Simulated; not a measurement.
# Ba3Cr: one candidate structure, part 3 of 4

Where does Ba3Cr go from the start given, Cu3Au (L1_2) type (Pm-3m, No. 221)?

DFT PBE, scalar-relativistic, plane waves, PAW. The steps go on from the part before.

## (5) Variant: chi_scale 0.1, scf.algorithm direct_min

input.yaml reads:

```yaml
crystal:
  lattice:
    - [5.7062599383, 0.0, 0.0]
    - [0.0, 5.7062599383, 0.0]
    - [0.0, 0.0, 5.7062599383]
  atoms:
    - { symbol: Ba, position: [0.0, 0.5, 0.5] }
    - { symbol: Ba, position: [0.5, 0.0, 0.5] }
    - { symbol: Ba, position: [0.5, 0.5, 0.0] }
    - { symbol: Cr, position: [0.0, 0.0, 0.0], spin: 5.12 }
basis:
  ecutwfc: 420
kpoints:
  mp_grid: { grid: [8, 8, 8] }
hamiltonian:
  xc: pbe
scf:
  occupations: { method: gaussian, width: 0.1 }
  initial_density: { chi_scale: 0.1 }
  algorithm: direct_min
output:
  forces: true
  eigenvalues: true
  stress: true
magnetization:
  spin_polarized: true
relax:
  adjacent_minimum: "off"
  f_tol: 0.01
  max_steps: 80
  cell: { stress_tol: 0.05 }
```

Command:

```console
> dft run input.yaml --threads 1 --pin off --max-ram 2560MiB --backend cpu --events-out ev --progress --plain --runs-dir out
```

The program printed:

```text
Warning: RAYON_NUM_THREADS=1 ignored (pool sized by the plan → 1); use --threads N
Engine: dft, x86_64-unknown-linux-gnu
Pseudopotentials: kind: paw
Pseudopotential: Ba, paw, valence charge 10, recommended cutoff 420 eV (normal), Ba.paw
Pseudopotential: Cr, paw, valence charge 14, recommended cutoff 420 eV (normal), Cr.paw
Functional definition: PBE
  parameter kappa = 0.804
  parameter beta = 0.06672455060314922
  exchange = pbe_x(kappa = kappa, mu = beta*pi^2/3)
  correlation = pbe_c(beta = beta)
Crystal: 4 atoms, lattice volume = 185.804 Å³
Basis set: ecut = 420 eV, 3695 PW (Γ), exchange–correlation on 80×80×80 points (8 copies of the dense FFT grid, shifted against one another)
Bands: 30, of which v1, the nominal top of the filled ones, is band 22 counted from 1 (21 counted from 0)
Symmetry: 48 space group operations
Space group: Pm-3m (ITA 221), of the structure as read, at distance tolerance 5.7e-5 Å
Magnetic group: BNS 221.92 (UNI 1594), of the structure as read, at distance tolerance 5.7e-5 Å
k-points: 35 of 512
Non-local potential: Ba, projectors of the file, l = 0: 3, l = 1: 2, l = 2: 2, l = 3: 2
Non-local potential: Cr, projectors of the file, l = 0: 3, l = 1: 2, l = 2: 3, l = 3: 1
PAW form: soft (Blöchl's): semilocal exchange-correlation on the pseudo side does not see the compensation charge
PAW one-centre angular grid: Ba, 194 points (default); XC on 64 Gauss nodes
PAW one-centre angular grid: Cr, 590 points (default); XC on 64 Gauss nodes
Initial density: superposition of atomic densities (chi_scale 0.1, normalization cell, long waves kept (reshape's long-wave potential 0.00 eV rms))
Starting moments: Σ|m| = 5.12 μB on 1 of 4 sites
Initial wavefunctions: pseudopotential atomic-orbital guess
Functional: x = pbe(κ = 0.804, μ = 0.2195149727645171), c = pbe(β = 0.06672455060314922)
SCF iter   1: F=—  HF=-21215.066437 eV  |F-HF|=—  |Δ(HF+E_count)|=         —  Δρ=1.08e-1 (↑1.08e-1 ↓8.32e-3)  dr2=4.50e1  dr2_m=4.39e0  M=4.529 μB ∫|m|=4.529 μB  β_m=0.30  ethr=1.00e-1  ⟨swp⟩=8.7  Hψ=8740  notcnv=0
Mixer restart at iter 1: flushing history
preconditioner: auto → Kerker (q_TF=auto, 2.146 Å⁻¹)  [metal: Δε(μ)=0.011 eV  Ē_g=10.431 eV  σ=0.100 eV  W_gap=0.06  n_scr=26 (ndim 8)  ℏωp=14.9 eV  f_vac=0.000  D(μ)=6.49/eV (n_scr^D=56)]
spin=Collinear: Kerker preconditioning applied to the charge; magnetization (m = ρ↑ − ρ↓) channel mixes plain (no charge-response kernel on spin).
iter 2 solved again at ethr=4.66e-3 eV; its pass at ethr=1.00e-1 eV (dr2=2.05e0 eV) is discarded
SCF iter   2: F=—  HF=-21224.607137 eV  |F-HF|=—  |Δ(HF+E_count)|=    9.54e0  Δρ=1.99e-2 (↑1.99e-2 ↓9.37e-3)  dr2=1.74e0  dr2_m=1.71e-1  M=4.881 μB ∫|m|=4.948 μB  β_m=0.29  ethr=4.66e-3  ⟨swp⟩=7.6  Hψ=12174  notcnv=0  defer=93
eigensolver tolerance schedule: the retry pair's looser diagonalisation over-reported the residual by 0.18 of it (diagonalisation noise at 0.19 of the residual, at the tolerance the schedule requests for it); recorded, not acted on — ethr = c·dr2/N_el stays at c = 1.0e-1
SCF iter   3: F=—  HF=-21224.301085 eV  |F-HF|=—  |Δ(HF+E_count)|=   3.06e-1  Δρ=1.27e-2 (↑1.27e-2 ↓7.19e-3)  dr2=1.10e0  dr2_m=7.30e-2  M=4.878 μB ∫|m|=4.959 μB  β_m=0.64  ethr=3.95e-3  ⟨swp⟩=3.4  Hψ=4443  notcnv=1  defer=14
SCF iter   4: F=—  HF=-21224.129983 eV  |F-HF|=—  |Δ(HF+E_count)|=   1.71e-1  Δρ=3.14e-3 (↑3.14e-3 ↓1.35e-3)  dr2=2.09e-2  dr2_m=4.88e-3  M=4.915 μB ∫|m|=5.109 μB  β_m=0.72  ethr=2.51e-3  ⟨swp⟩=4.6  Hψ=5431  notcnv=0  defer=13
SCF iter   5: F=—  HF=-21224.183199 eV  |F-HF|=—  |Δ(HF+E_count)|=         —  Δρ=2.97e-3 (↑2.97e-3 ↓4.85e-4)  dr2=2.74e-2  dr2_m=4.24e-3  M=4.932 μB ∫|m|=5.187 μB  β_m=0.72  ethr=4.75e-5  ⟨swp⟩=6.5  Hψ=7288  notcnv=0  defer=20
Mixer restart at iter 5: flushing history
SCF iter   6: F=—  HF=-21224.194183 eV  |F-HF|=—  |Δ(HF+E_count)|=   1.10e-2  Δρ=2.38e-3 (↑2.38e-3 ↓4.54e-4)  dr2=7.42e-3  dr2_m=2.19e-3  M=4.884 μB ∫|m|=5.175 μB  ethr=4.75e-5  ⟨swp⟩=7.0  Hψ=6508  notcnv=0  defer=92
Mixer restart at iter 6: flushing history
SCF iter   7: F=—  HF=-21224.196390 eV  |F-HF|=—  |Δ(HF+E_count)|=   2.21e-3  Δρ=2.83e-3 (↑2.83e-3 ↓5.40e-4)  dr2=1.72e-2  dr2_m=2.46e-3  M=4.881 μB ∫|m|=5.209 μB  ethr=1.69e-5  ⟨swp⟩=6.5  Hψ=6329  notcnv=0  defer=37
SCF iter   8: F=—  HF=-21224.192609 eV  |F-HF|=—  |Δ(HF+E_count)|=   3.78e-3  Δρ=1.75e-4 (↑1.75e-4 ↓1.64e-4)  dr2=1.03e-3  dr2_m=9.23e-6  M=4.865 μB ∫|m|=5.196 μB  ethr=1.69e-5  ⟨swp⟩=4.0  Hψ=4326  notcnv=0  defer=47
SCF iter   9: F=—  HF=-21224.192469 eV  |F-HF|=—  |Δ(HF+E_count)|=   1.40e-4  Δρ=3.36e-5 (↑3.36e-5 ↓1.82e-5)  dr2=7.30e-6  dr2_m=7.83e-7  M=4.853 μB ∫|m|=5.196 μB  ethr=2.34e-6  ⟨swp⟩=3.4  Hψ=3917  notcnv=0  defer=2
Mixer restart at iter 9: flushing history
SCF iter  10: F=—  HF=-21224.192503 eV  |F-HF|=—  |Δ(HF+E_count)|=   3.47e-5  Δρ=1.88e-5 (↑1.88e-5 ↓9.58e-6)  dr2=8.89e-7  dr2_m=1.41e-7  M=4.843 μB ∫|m|=5.195 μB  ethr=1.66e-8  ⟨swp⟩=6.8  Hψ=7885  notcnv=0
Mixer restart at iter 10: flushing history
SCF iter  11: F=—  HF=-21224.192504 eV  |F-HF|=—  |Δ(HF+E_count)|=   9.35e-7  Δρ=1.99e-5 (↑1.99e-5 ↓3.43e-6)  dr2=8.39e-7  dr2_m=1.30e-7  M=4.841 μB ∫|m|=5.196 μB  ethr=2.02e-9  ⟨swp⟩=5.1  Hψ=5324  notcnv=0
SCF iter  12: F=-21224.192504 eV  HF=-21224.192504 eV  |F-HF|=4.29e-9  |Δ(HF+E_count)|=   5.37e-8  Δρ=1.19e-6 (↑8.92e-7 ↓1.19e-6)  dr2=1.52e-8  dr2_m=1.04e-9  M=4.841 μB ∫|m|=5.195 μB  ethr=1.91e-9  ⟨swp⟩=2.6  Hψ=3760  notcnv=0
SCF iter  13: F=-21224.192504 eV  HF=-21224.192504 eV  |F-HF|=4.26e-9  |Δ(HF+E_count)|=   1.26e-8  Δρ=1.42e-6 (↑1.00e-6 ↓1.42e-6)  dr2=1.80e-8  dr2_m=1.35e-9  M=4.841 μB ∫|m|=5.195 μB  ethr=3.45e-11  ⟨swp⟩=6.7  Hψ=7652  notcnv=0
the search or the solves at the SCF's close seem to have found levels that the self-consistency loop had missed (the run counts 1). By its estimate they hold under 1e-12 electrons; where the run keeps them, the occupations were computed again with them
SCF 1 converged in 13 iterations: F = -21224.192504 eV  dr2 = 1.80e-8
  Residual-converged pass: ⟨swp⟩=2.5  Hψ=3426  notcnv=0  max |occ|·‖R‖ = 6.7e-6 eV (tolerance 6.7e-6 eV)  dr2=1.80e-8  dr2_m=1.37e-9  dr2_onsite=1.12e-9  max |Δocc| = 5.0e-9
relax step   1: F+E_penalty+E_count = -21224.19250407 eV  Δ(F+E_penalty+E_count) = +0.000e0 eV  max|allowed force component| = 2.120e-29 eV/Å  Δτ_max = 0.0000 Å  P = +0.213 GPa  Ω = 185.804 Å³  (13 SCF iters, dr2 threshold 1.00e-7 eV, accepted)
[... 22 lines left out ...]
relax step   2: F+E_penalty+E_count = -21224.19379819 eV  Δ(F+E_penalty+E_count) = -1.294e-3 eV  max|allowed force component| = 2.695e-30 eV/Å  Δτ_max = 0.0000 Å  P = +0.139 GPa  Ω = 187.022 Å³  energy of the carried Pulay correction = -4.344e-5 eV  (7 SCF iters, dr2 threshold 1.14e-7 eV, accepted)
[... 19 lines left out ...]
relax step   3: F+E_penalty+E_count = -21224.19473906 eV  Δ(F+E_penalty+E_count) = -9.409e-4 eV  max|allowed force component| = 1.275e-29 eV/Å  Δτ_max = 0.0000 Å  P = +0.003 GPa  Ω = 189.348 Å³  energy of the carried Pulay correction = -1.256e-4 eV  (8 SCF iters, dr2 threshold 4.83e-8 eV, accepted)
[... 20 lines left out ...]
relax step   4: F+E_penalty+E_count = -21224.19487461 eV  Δ(F+E_penalty+E_count) = -1.356e-4 eV  max|allowed force component| = 1.854e-29 eV/Å  Δτ_max = 0.0000 Å  P = +0.005 GPa  Ω = 189.348 Å³  stress off target by 4.65e-3 GPa  SCF on the basis re-selected at this cell (its energy is not comparable with the rows above)  (9 SCF iters)
basis re-selected at this cell: Δ(F+E_penalty+E_count) = -1.356e-4 eV, ΔP = +0.001 GPa vs the last step (what re-selecting the basis moved, of the pressure what is left beyond the Pulay correction that the steps carried, after the strain that the cell walked since its last selection, with what the two solves' SCF thresholds leave and, on support functions, any second-order correction that the steps lacked; it is no measure of the basis error at this ecutwfc). This SCF's stress stands 4.65e-3 GPa from its target on what of the cell is left free (relax.cell.stress_tol is 5.00e-2 GPa) and its largest allowed force component is 1.85e-29 eV/Å (relax.f_tol is 1.00e-2 eV/Å): within both
SCF converged after 9 iterations
Magnetization: 4.8958 μB (24.4479 up, 19.5521 down)
Absolute magnetization: 5.2110 μB (∫|ρ↑−ρ↓|, with the PAW one-centre terms)
Spin contamination: 0.3363 ħ² per cell (⟨S²⟩ above its minimum at these occupations)
Per-site moments (μB) at R_I (Å): [(-0.0049426150923024235, 1.6749280088852647), (-0.00494261509230203, 1.6749280088852647), (-0.004942615092300453, 1.6749280088852647), (4.659933141768708, 1.6749280088852647)]
Free energy (F): -21224.194875 eV
Harris-Foulkes:  -21224.194875 eV  (|F-HF|=1.09e-11)
Internal energy: -21224.162916 eV  (E = F + TS)
E sigma→0 (E₀):  -21224.178895 eV
Entropy (-TS):   -0.031959 eV (-7.990 meV/atom)
Fermi energy:    7.058873 eV
--- Per-component energies (eV) ---
  E_band       = -516.911031
  E_kinetic    = 841.612154
  E_local      = -3300.163968  (includes V_loc(G=0)·N_el)
  E_nonlocal   = 259.562704
  E_hartree    = 1307.494322
  E_xc         = -636.765857
  E_vxc        = -575.624708  (∫ρ·V_xc dr)
  E_paw        = -16879.662994  (= ΣΔE_a)
  E_vpaw       = -357.286254  (= ΣTr[D̂ρ^β])
  E_aug_tail   = 0.000383  (compensation charges beyond the density's cutoff)
  E_ewald      = -2816.239658
  E_smearing   = -0.031959  (= −TS)
  E_closure    = -0.000000  (closes the sum)
  Σ components = -21224.194875   (vs F -21224.194875, Δ=0.00e0)
--- Forces (eV/Å), atoms counted from 1 ---
  atom   1  Ba    -0.00000000    -0.00000000    -0.00000000
  atom   2  Ba     0.00000000    -0.00000000    -0.00000000
  atom   3  Ba     0.00000000    -0.00000000     0.00000000
  atom   4  Cr     0.00000000     0.00000000     0.00000000
  max |Σ_I F_I| component: 4.37e-29 eV/Å
--- Stress (GPa, compression-positive) ---
        0.004651       0.000000      -0.000000
        0.000000       0.004651       0.000000
       -0.000000       0.000000       0.004651
  P = ⅓ Tr σ = 0.0047 GPa (0.047 kbar)
--- Band table (eV; the first three rows and the last of 70) ---
  k-point 0 ↑: bands = ["-65.4490", "-36.8359", "-36.8359", "-36.8359", "-21.6762", "-21.5466", "-21.5466", "-7.1955", "-7.1955", "-7.1955", "-6.7167", "-6.7167", "-6.7167", "-6.5003", "-6.5003", "-6.5003", "3.4804", "5.3673", "5.5287", "5.5287", "5.6983", "5.6983", "5.6983", "7.4900", "7.4900", "7.4900", "7.6571", "7.6571", "8.7586", "8.7586"]
[... 3 lines left out ...]
--- Relaxed structure (3 steps of the walk, 3 accepted, 1 SCFs on fresh bases) ---
  F+E_penalty+E_count = -21224.19487461 eV   max|allowed force component| = 1.854e-29 eV/Å   (the final SCF, on the basis selected at the relaxed cell)
  cell:  # Å, volume = 189.3484 Å³
    - [5.74231734827662, -7.0667585719833735e-34, -3.2098832406453924e-35]
    - [-2.893910359144362e-34, 5.74231734827662, 0.0]
    - [-9.62964972193618e-35, 0.0, 5.74231734827662]
  atoms:
    - { symbol: Ba, position: [-6.1525584740467704e-37, 0.49999999999999994, 0.49999999999999994] }
    - { symbol: Ba, position: [0.49999999999999994, -1.9226745233243623e-37, 0.49999999999999994] }
    - { symbol: Ba, position: [0.49999999999999994, 0.49999999999999994, -2.1973423130247353e-37] }
    - { symbol: Cr, position: [-3.427854007351893e-36, 9.338704830271963e-38, 4.394684626356423e-38] }
```

Wall time 3.5 min (1 thread of Intel Xeon 6975P-C (Granite Rapids), shared host); peak memory 1.1 GiB.

```
    run     ending  energy change  pressure (GPa)  gap (eV)  abs. moment (μB)  force (eV/Å)  cycles     time
 step 4  converged              0             0.0      0.00              5.21          0.00       -     72 s
variant  converged   0.0 meV/atom             0.0      0.00              5.21          0.00       -  3.5 min
```

Cost: 3.5 min against 72 s.

## (6) Reference for the rattle test

input.yaml reads:

```yaml
crystal:
  lattice:
    - [-5.7422876244, 0.0, 0.0]
    - [0.0, 0.0, -5.7422876244]
    - [0.0, -11.4845752488, 0.0]
  atoms:
    - { symbol: Ba, position: [0.0, 0.5, 0.75] }
    - { symbol: Ba, position: [0.0, 0.5, 0.25] }
    - { symbol: Ba, position: [0.5, 0.5, 0.5] }
    - { symbol: Ba, position: [0.5, 0.5, 0.0] }
    - { symbol: Ba, position: [0.5, 0.0, 0.75] }
    - { symbol: Ba, position: [0.5, 1.0, 0.25] }
    - { symbol: Cr, position: [0.0, 1.0, 1.0], spin: 5.13 }
    - { symbol: Cr, position: [0.0, 1.0, 0.5], spin: 5.13 }
basis:
  ecutwfc: 420
kpoints:
  mp_grid: { grid: [4, 4, 2] }
hamiltonian:
  xc: pbe
scf:
  occupations: { method: gaussian, width: 0.1 }
output:
  forces: true
  stress: true
  eigenvalues: true
  populations: true
magnetization:
  spin_polarized: true
```

Command:

```console
> dft run input.yaml --threads 1 --pin off --max-ram 2560MiB --backend cpu --events-out ev --progress --plain --runs-dir out
```

The program printed:

```text
[... 43 lines left out ...]
SCF 1 converged in 13 iterations: F = -42448.310110 eV  dr2 = 5.60e-9
SCF converged after 13 iterations
an eigenvalue changed by more than its tolerance at an iteration that met the thresholds in force, so the SCF went on 1 time: the last check found none over its tolerance
Magnetization: 9.9360 μB (48.9680 up, 39.0320 down)
Absolute magnetization: 10.4994 μB (∫|ρ↑−ρ↓|, with the PAW one-centre terms)
Spin contamination: 0.6672 ħ² per cell (⟨S²⟩ above its minimum at these occupations)
Per-site moments (μB) at R_I (Å): [(0.007477479602045633, 1.6749193389789427), (0.007477479602045852, 1.6749193389789427), (0.007478877009576638, 1.6749193389789427), (0.007478877009576638, 1.6749193389789427), (0.007477479602045191, 1.6749193389789427), (0.007477479602045319, 1.6749193389789427), (4.676716454820237, 1.6749193389789427), (4.676716454820237, 1.6749193389789427)]
Free energy (F): -42448.310110 eV
Harris-Foulkes:  -42448.310110 eV  (|F-HF|=2.76e-9)
Internal energy: -42448.236084 eV  (E = F + TS)
E sigma→0 (E₀):  -42448.273097 eV
Entropy (-TS):   -0.074026 eV (-9.253 meV/atom)
Fermi energy:    7.041211 eV
--- Per-component energies (eV) ---
  E_band       = -1033.815677
  E_kinetic    = 1683.331785
  E_local      = -6600.117428  (includes V_loc(G=0)·N_el)
  E_nonlocal   = 519.065325
  E_hartree    = 2614.879557
  E_xc         = -1273.591337
  E_vxc        = -1151.323928  (∫ρ·V_xc dr)
  E_paw        = -33759.296278  (= ΣΔE_a)
  E_vpaw       = -714.524823  (= ΣTr[D̂ρ^β])
  E_aug_tail   = 0.000765  (compensation charges beyond the density's cutoff)
  E_ewald      = -5632.508472
  E_smearing   = -0.074026  (= −TS)
  E_closure    = 0.000000  (closes the sum)
  Σ components = -42448.310110   (vs F -42448.310110, Δ=0.00e0)
--- Forces (eV/Å), atoms counted from 1 ---
  atom   1  Ba     0.00000000     0.00000000     0.00000000
  atom   2  Ba     0.00000000     0.00000000     0.00000000
  atom   3  Ba     0.00000000     0.00000000     0.00000000
  atom   4  Ba     0.00000000     0.00000000     0.00000000
  atom   5  Ba     0.00000000     0.00000000     0.00000000
  atom   6  Ba     0.00000000     0.00000000     0.00000000
  atom   7  Cr    -0.00000000     0.00000000    -0.00000000
  atom   8  Cr     0.00000000     0.00000000    -0.00000000
  max |Σ_I F_I| component: 1.10e-29 eV/Å
--- Stress (GPa, compression-positive) ---
        0.006603       0.000000       0.000000
        0.000000       0.006601       0.000000
        0.000000       0.000000       0.006603
  P = ⅓ Tr σ = 0.0066 GPa (0.066 kbar)
--- Band table (eV; the first three rows and the last of 24) ---
  k-point 0 ↑: bands = ["-65.4395", "-65.4395", "-36.8264", "-36.8264", "-36.8264", "-36.8264", "-36.8264", "-36.8264", "-21.6851", "-21.6420", "-21.5987", "-21.5553", "-21.5553", "-21.5549", "-7.2070", "-7.2070", "-7.2070", "-7.0821", "-7.0821", "-6.8983", "-6.8929", "-6.7998", "-6.7998", "-6.7450", "-6.7244", "-6.7244", "-6.7244", "-6.5782", "-6.5782", "-6.5104", "-6.5104", "-6.5104", "3.4772", "4.5580", "5.3745", "5.3779", "5.5403", "5.5403", "5.6986", "5.6986", "5.6986", "5.7915", "5.7988", "5.9181", "5.9181", "5.9834", "6.4894", "7.2582", "7.2582", "7.4674", "7.4674", "7.4674", "7.4941", "7.6695", "7.6695", "8.6025", "8.7450", "8.7450", "8.7450"]
  k-point 1 ↑: bands = ["-65.4395", "-65.4395", "-36.8264", "-36.8264", "-36.8264", "-36.8264", "-36.8264", "-36.8264", "-21.6687", "-21.6687", "-21.5719", "-21.5719", "-21.5551", "-21.5551", "-7.1540", "-7.1540", "-7.1540", "-7.1540", "-7.1222", "-7.1222", "-6.7500", "-6.7500", "-6.7500", "-6.7500", "-6.7347", "-6.7347", "-6.6324", "-6.6324", "-6.5470", "-6.5470", "-6.5470", "-6.5470", "3.8686", "3.8686", "5.5696", "5.5696", "5.6700", "5.6700", "5.7472", "5.7472", "5.7570", "5.7570", "5.7980", "5.7980", "5.7980", "5.7980", "6.8963", "6.8963", "7.4263", "7.4263", "7.4263", "7.4263", "7.4793", "7.4793", "7.9761", "7.9761", "8.5914", "8.5914", "8.5914"]
  k-point 2 ↑: bands = ["-65.4395", "-65.4395", "-36.8264", "-36.8264", "-36.8264", "-36.8264", "-36.8264", "-36.8264", "-21.6687", "-21.6292", "-21.5985", "-21.5719", "-21.5676", "-21.5551", "-7.1569", "-7.1540", "-7.1540", "-7.1222", "-7.0371", "-7.0151", "-6.8408", "-6.8170", "-6.7990", "-6.7500", "-6.7500", "-6.7347", "-6.6544", "-6.6324", "-6.5795", "-6.5740", "-6.5470", "-6.5470", "3.8686", "4.7322", "5.5696", "5.6510", "5.6700", "5.7472", "5.7570", "5.7980", "5.7980", "5.8478", "5.8506", "5.9138", "5.9535", "5.9617", "6.7954", "6.8399", "6.8963", "7.0844", "7.4263", "7.4263", "7.4793", "7.7450", "7.9762", "8.2140", "8.2441", "8.5914", "8.5914"]
  k-point 11 ↓: bands = ["-61.3714", "-61.3714", "-32.8085", "-32.8085", "-32.8085", "-32.8085", "-32.8085", "-32.8085", "-21.5948", "-21.5948", "-21.5947", "-21.5947", "-21.5947", "-21.5947", "-7.3897", "-7.3897", "-7.1252", "-7.1252", "-7.0324", "-7.0324", "-7.0324", "-7.0324", "-6.6865", "-6.6865", "-6.5850", "-6.5850", "-6.5850", "-6.5850", "-6.5607", "-6.5607", "-6.4908", "-6.4908", "5.6204", "5.6204", "6.4801", "6.4801", "6.4801", "6.4801", "6.7040", "6.7040", "7.9130", "7.9130", "7.9130", "7.9130", "7.9136", "7.9136", "8.2910", "8.2910", "8.7661", "8.7661", "8.7661", "8.7661", "8.9182", "8.9182", "9.0024", "9.0024", "9.1798", "9.1798", "9.2026"]
--- Löwdin populations: 8 sites ---
  site symbol       q [e]    m [muB]
     0     Ba      9.1135    -0.0321
     1     Ba      9.1135    -0.0321
     2     Ba      9.1135    -0.0321
     3     Ba      9.1135    -0.0321
     4     Ba      9.1135    -0.0321
     5     Ba      9.1135    -0.0321
     6     Cr     14.4563     4.8450
     7     Cr     14.4563     4.8450
  spilling = 0.050074 (of n_electrons = 88.000000)
```

Run time: 34 s. Hardware: 1 thread of Intel Xeon 6975P-C (Granite Rapids), shared host; peak memory 0.97 GiB.

Per atom:

```
atom  moment in the atom's sphere (μB)  Löwdin electrons
 Ba1                              0.01              9.11
 Ba2                              0.01              9.11
 Ba3                              0.01              9.11
 Ba4                              0.01              9.11
 Ba5                              0.01              9.11
 Ba6                              0.01              9.11
 Cr7                              4.68             14.46
 Cr8                              4.68             14.46
```

The Löwdin counts miss 4.41 of the 88 electrons, which the atomic orbitals do not span, so they are no charges.

The cell is 2 times the relaxed one, so that distortions of longer period can show.

[end of part 3 of 4]
